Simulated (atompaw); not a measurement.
# Sn: generating and testing a PAW (atompaw) potential

Task: generate the file, and judge it by its logarithmic derivatives, its ghosts and its cutoff.

Program: atompaw 4.2.0.5. Reference atom: PBE, scalar-relativistic, spherical and spin-unpolarised. All values are calculated.

## (1) The atom and the settings

The settings as typed:

```json
{
 "element": "tin (Sn, Z = 50)",
 "type": "PAW",
 "frozen core": "[Ar] 3d10 4s2",
 "valence charge": "20",
 "reference configuration": "4p6 4d10 5s2 5p2",
 "partial waves": "5s (bound); 5s channel at 1.25 Ry; 4p (bound); 5p (bound); 4d (bound); 4d channel at 2.95 Ry",
 "local potential": "vpsmatchnc scheme with l = 3 at -0.5 Ry, radius 1.95 bohr",
 "core correction": "smooth core density matched at 1.45 bohr",
 "augmentation charge": "sinc compensation charge, radius 1.45 bohr; PAW radius 1.95 bohr; waves and projectors: bloechl"
}
```

The outer shells as boxes (Hund's rule for the drawing; the calculation is spin-unpolarised):

```
[Ar] core
3d [↑↓][↑↓][↑↓][↑↓][↑↓]
4s [↑↓]
4p [↑↓][↑↓][↑↓]
4d [↑↓][↑↓][↑↓][↑↓][↑↓]
5s [↑↓]
5p [↑ ][↑ ][  ]
```

## (2) The generation run

Input file Sn.input:

```
Sn 50
GGA-PBE scalarrelativistic loggrid 1500 logderivrange -9 5 351
5 5 4 0 0 0
5 1 2
0 0 0
c
c
c
c
v
c
c
v
v
c
v
2
1.95 1.45 1.95 1.45
y
1.25
n
n
y
2.95
n
bloechl sinc
3 -0.5 vpsmatchnc
PWSCFOUT
UPFDX 0.0125d0 UPFXMIN -7.d0 UPFZMESH 50.d0
END
```

Launch:

```
$ atompaw < Sn.input > Sn.log
```

The output, the file Sn (summary file):

```text
 Completed calculations for Sn (AE)

 Exchange-correlation type: GGA, Perdew-Burke-Ernzerhof

 Radial integration grid is logarithmic 
 r0 =   1.7396511E-04 h =   8.6982553E-03   n =      1500 rmax =   8.0000000E+01

 Scalar relativistic calculation

 AEatom converged in  32 iterations
   nz     =  50.00
   delta  =       8.103634612370E-17

 All Electron Orbital energies:         
  n  l      occupancy      energy
  1  0      2.0000000E+00 -2.1325094E+03
  2  0      2.0000000E+00 -3.2193196E+02
  3  0      2.0000000E+00 -6.2124667E+01
  4  0      2.0000000E+00 -9.8437017E+00
  5  0      2.0000000E+00 -7.7535632E-01
  2  1      6.0000000E+00 -2.8899305E+02
  3  1      6.0000000E+00 -5.1361590E+01
  4  1      6.0000000E+00 -6.5928432E+00
  5  1      2.0000000E+00 -2.7152805E-01
  3  2      1.0000000E+01 -3.4795994E+01
  4  2      1.0000000E+01 -1.8991319E+00

 Total energy
   Total                    :   -12354.40467430889657

 ---
 Completed calculations for Sn (SC)

 Exchange-correlation type: GGA, Perdew-Burke-Ernzerhof

 Radial integration grid is logarithmic 
 r0 =   1.7396511E-04 h =   8.6982553E-03   n =      1500 rmax =   8.0000000E+01

 Scalar relativistic calculation

 SCatom converged in   3 iterations
   nz     =  50.00
   delta  =       2.455483351357E-17

 Valence Electron Orbital energies:         
  n  l      occupancy      energy
   5  0      2.0000000E+00 -7.7535632E-01
   4  1      6.0000000E+00 -6.5928432E+00
   5  1      2.0000000E+00 -2.7152805E-01
   4  2      1.0000000E+01 -1.8991319E+00

 Total energy
   Total                    :   -12354.40467430914941
   Valence                  :     -627.28562337194103

 PAW parameters: 
       lmax =            2
         rc =    1.9499126970022849     
        irc =         1073
   rc_shape =    1.4506521589111741     
    rc_vloc =    1.9499126970022849     
    rc_core =    1.4506521589111741     
   Vloc: VPS match (norm-conservation) with l= 3;e=  -5.0000E-01
   Projector type: Bloechl + Gram-Schmidt ortho.
   Sinc^2 compensation charge shape zeroed at   1.4507E+00

 Number of basis functions     6
 No.   n  nodes  l      Energy         Cp coeff         Occ
  1    5    4    0   -0.7753563E+00 -0.3556376E+02  0.2000000E+01
  2  999    5    0    0.1250000E+01 -0.2385160E+02  0.0000000E+00
  3    4    2    1   -0.6592843E+01 -0.1145082E+02  0.6000000E+01
  4    5    3    1   -0.2715281E+00 -0.1390547E+02  0.2000000E+01
  5    4    1    2   -0.1899132E+01 -0.4211060E+01  0.1000000E+02
  6  999    2    2    0.2950000E+01 -0.4617466E+01  0.0000000E+00

 Eigenvalues of overlap operator (in the basis of projectors):
    1        9.79540733E-03
    2        2.00476748E-01
    3        6.73486743E-01
    4        8.87254801E-01
    5        2.52196940E+00
    6        1.12397559E+01

 Orbital leakage outside PAW augmentation regions
   orb  is_core?  %out_of_sphere
   1 0    T           0.00
   2 0    T           0.00
   3 0    T           0.00
   4 0    T           0.15
   5 0    F          67.43
   2 1    T          -0.00
   3 1    T           0.00
   4 1    F           0.54
   5 1    F          86.86
   3 2    T           0.00
   4 2    F           5.38

 Summary of PAW energies
   Total valence energy     :   -627.28562659085992
   Smooth energy            :     98.12341100950283
   One center               :   -725.40903760036281
   Smooth kinetic           :    269.26601458116488
   Vloc energy              :   -160.68458140861651
   Smooth exch-corr         :    -61.34475356442732
   One-center xc            :   -268.18013344679554

  Detected negative values for pseudo core + nhat
    which may cause trouble 
  Please try reducing rc_core and or adjusting compensation charge shape
```

It took 2.8 s on 1 thread of Intel Xeon 6975P-C, shared host.

All-electron and pseudo partial waves u(r) = r·R(r), from the program's wave files:

```csv
r (bohr),5s AE,5s PS,4p AE,4p PS
0.075,-0.1481,0.1188,0.4238,0.0800
0.150,0.0211,0.2286,-0.1997,0.3031
0.225,0.2136,0.3220,-0.6479,0.6240
0.300,0.1901,0.3944,-0.5735,0.9820
0.375,0.0348,0.4447,-0.1898,1.3172
0.450,-0.1413,0.4746,0.2699,1.5837
0.525,-0.2742,0.4879,0.6712,1.7564
0.600,-0.3422,0.4893,0.9622,1.8304
0.675,-0.3476,0.4838,1.1378,1.8165
0.750,-0.3027,0.4757,1.2143,1.7343
0.825,-0.2231,0.4685,1.2161,1.6060
0.900,-0.1230,0.4646,1.1666,1.4519
0.975,-0.0136,0.4657,1.0854,1.2885
1.050,0.0969,0.4726,0.9875,1.1275
1.125,0.2028,0.4854,0.8833,0.9763
1.200,0.3005,0.5040,0.7798,0.8391
1.275,0.3883,0.5274,0.6814,0.7172
1.350,0.4650,0.5546,0.5904,0.6109
1.425,0.5307,0.5842,0.5083,0.5191
1.500,0.5855,0.6147,0.4352,0.4404
1.575,0.6302,0.6442,0.3710,0.3732
1.650,0.6655,0.6711,0.3151,0.3158
1.725,0.6924,0.6942,0.2667,0.2669
1.800,0.7117,0.7121,0.2252,0.2253
1.875,0.7244,0.7244,0.1897,0.1897
1.950,0.7311,0.7311,0.1595,0.1595
```

## (3) Does it scatter like the atom?

Taken from the files of the generation run. The phase is arctan(r·u′/u) with u = r·R, unwrapped, with energies in Ry. A pole is an energy at which the radial function vanishes at the test radius. The pseudo phase is shifted by a multiple of π to meet the all-electron one at the reference energy. Levels narrower than the energy grid can be missing from the poles. The last column is the largest difference on the grid between −1 and +1 Ry.

```tsv
channel	radius (bohr)	reference (Ry)	poles AE	poles PS	window around the reference with phases within 0.05 rad (Ry)	largest difference near zero (rad)
s	1.95	-0.78	4.17	-5.41, 4.20	above -5.2	0.000
p	1.95	-0.27	-6.47	-6.47	the whole range	0.008
d	1.95	-1.90	-1.44	-1.44	the whole range	0.000
```

Phases (rad) along the scan:

| E (Ry) | p AE | p PS | s AE | s PS |
| --- | --- | --- | --- | --- |
| -9.00 | 1.372 | 1.371 | 1.399 | 4.515 |
| -8.52 | 1.361 | 1.360 | 1.385 | 4.508 |
| -8.04 | 1.345 | 1.345 | 1.374 | 4.499 |
| -7.56 | 1.319 | 1.318 | 1.364 | 4.489 |
| -7.08 | 1.240 | 1.239 | 1.353 | 4.478 |
| -6.60 | -1.327 | -1.327 | 1.341 | 4.463 |
| -6.12 | -1.706 | -1.707 | 1.327 | 4.440 |
| -5.64 | -1.754 | -1.755 | 1.312 | 4.359 |
| -5.16 | -1.780 | -1.781 | 1.294 | 1.337 |
| -4.68 | -1.801 | -1.802 | 1.272 | 1.287 |
| -4.20 | -1.822 | -1.823 | 1.246 | 1.253 |
| -3.72 | -1.844 | -1.845 | 1.212 | 1.217 |
| -3.24 | -1.869 | -1.870 | 1.168 | 1.171 |
| -2.76 | -1.899 | -1.900 | 1.107 | 1.109 |
| -2.28 | -1.936 | -1.937 | 1.019 | 1.020 |
| -1.80 | -1.985 | -1.986 | 0.879 | 0.880 |
| -1.32 | -2.052 | -2.053 | 0.640 | 0.640 |
| -0.84 | -2.149 | -2.150 | 0.218 | 0.218 |
| -0.36 | -2.301 | -2.301 | -0.365 | -0.365 |
| 0.12 | -2.558 | -2.558 | -0.829 | -0.829 |
| 0.60 | -2.989 | -2.993 | -1.097 | -1.097 |
| 1.08 | -3.537 | -3.549 | -1.251 | -1.251 |
| 1.56 | -3.963 | -3.978 | -1.349 | -1.349 |
| 2.04 | -4.217 | -4.232 | -1.416 | -1.415 |
| 2.52 | -4.367 | -4.384 | -1.465 | -1.464 |
| 3.00 | -4.464 | -4.482 | -1.503 | -1.502 |
| 3.48 | -4.532 | -4.550 | -1.534 | -1.533 |
| 3.96 | -4.581 | -4.602 | -1.560 | -1.559 |
| 4.44 | -4.620 | -4.643 | -1.583 | -1.582 |
| 4.92 | -4.651 | -4.678 | -1.604 | -1.602 |

## (4) Plane-wave convergence, by spherical Bessel functions

This step uses the generator's waves and projectors in a separate script. Basis: spherical Bessel functions vanishing at 20 bohr, q² up to the cutoff; potential fixed at the reference.

All-electron valence levels (Ry): 5s -0.7754, 4p -6.5928, 5p -0.2715, 4d -1.8991. The lowest levels of each channel (Ry) by cutoff; the last column sums, over occupied levels, occupation times the distance from the level at 400 Ry. A positive value at high cutoff is not a bound level.

| cutoff (Ry) | s #1 | s #2 | p #1 | p #2 | d #1 | f #1 | Σ f·Δε (mRy) |
| --- | --- | --- | --- | --- | --- | --- | --- |
| 8 | -0.7758 | -0.0327 | -0.7136 | -0.0040 | 0.0181 | 0.1045 | 54983.9 |
| 15 | -0.7852 | -0.0331 | -1.3793 | -0.0503 | -0.0860 | 0.1045 | 49874.9 |
| 21 | -0.7877 | -0.0331 | -2.6966 | -0.1418 | -0.3938 | 0.1045 | 38714.3 |
| 35 | -1.4157 | -0.7678 | -5.4272 | -0.2401 | -1.2112 | 0.1045 | 13951.5 |
| 45 | -2.3586 | -0.7728 | -6.0783 | -0.2572 | -1.5688 | 0.1045 | 6424.9 |
| 60 | -3.8368 | -0.7745 | -6.4220 | -0.2668 | -1.8025 | 0.1045 | 2001.9 |
| 80 | -4.9716 | -0.7753 | -6.5614 | -0.2706 | -1.8758 | 0.1045 | 424.0 |
| 110 | -5.4035 | -0.7753 | -6.5901 | -0.2714 | -1.8969 | 0.1045 | 38.5 |
| 140 | -5.4491 | -0.7754 | -6.5925 | -0.2715 | -1.8989 | 0.1045 | 3.9 |
| 160 | -5.4521 | -0.7754 | -6.5928 | -0.2715 | -1.8991 | 0.1045 | 0.8 |
| 200 | -5.4529 | -0.7754 | -6.5928 | -0.2715 | -1.8991 | 0.1045 | 0.0 |
| 400 | -5.4530 | -0.7754 | -6.5928 | -0.2715 | -1.8991 | 0.1045 | 0.0 |

The sum stays within 10 mRy from 140 Ry and within 1 mRy from 160 Ry. The sum leaves out empty levels, which can need more. Ghost test: ghost state, bound below the all-electron valence or empty levels of the same l: s at -74.2 eV.

## (5) Outcome

| quantity | value |
| --- | --- |
| cutoffs for 10 and 1 mRy, occupied levels | 140 Ry and 160 Ry |
| bound ghosts | s at -74.19 eV |
| largest phase difference near zero energy, channels read | 0.008 rad |
| lowest eigenvalue of the overlap (Bessel basis) | 0.002 (s) |
| share of valence orbitals outside the PAW sphere | 5s 67 %, 4p 1 %, 5p 87 %, 4d 5 % |
| UPF file | not written |

**Reading.** A bound ghost (s) makes it unfit for use: electrons can fall into a state that the atom doesn't have. The overlap operator is nearly singular (0.002). The potential is very hard: the looser tolerance needs 140 Ry. Near zero energy the phases of the channels with partial waves agree within 0.008 rad. The pseudo curves have a pole with no partner nearby in the atom's: s at -5.41 Ry. The pseudo core plus compensation charge is negative at some radii, so no UPF file was written.
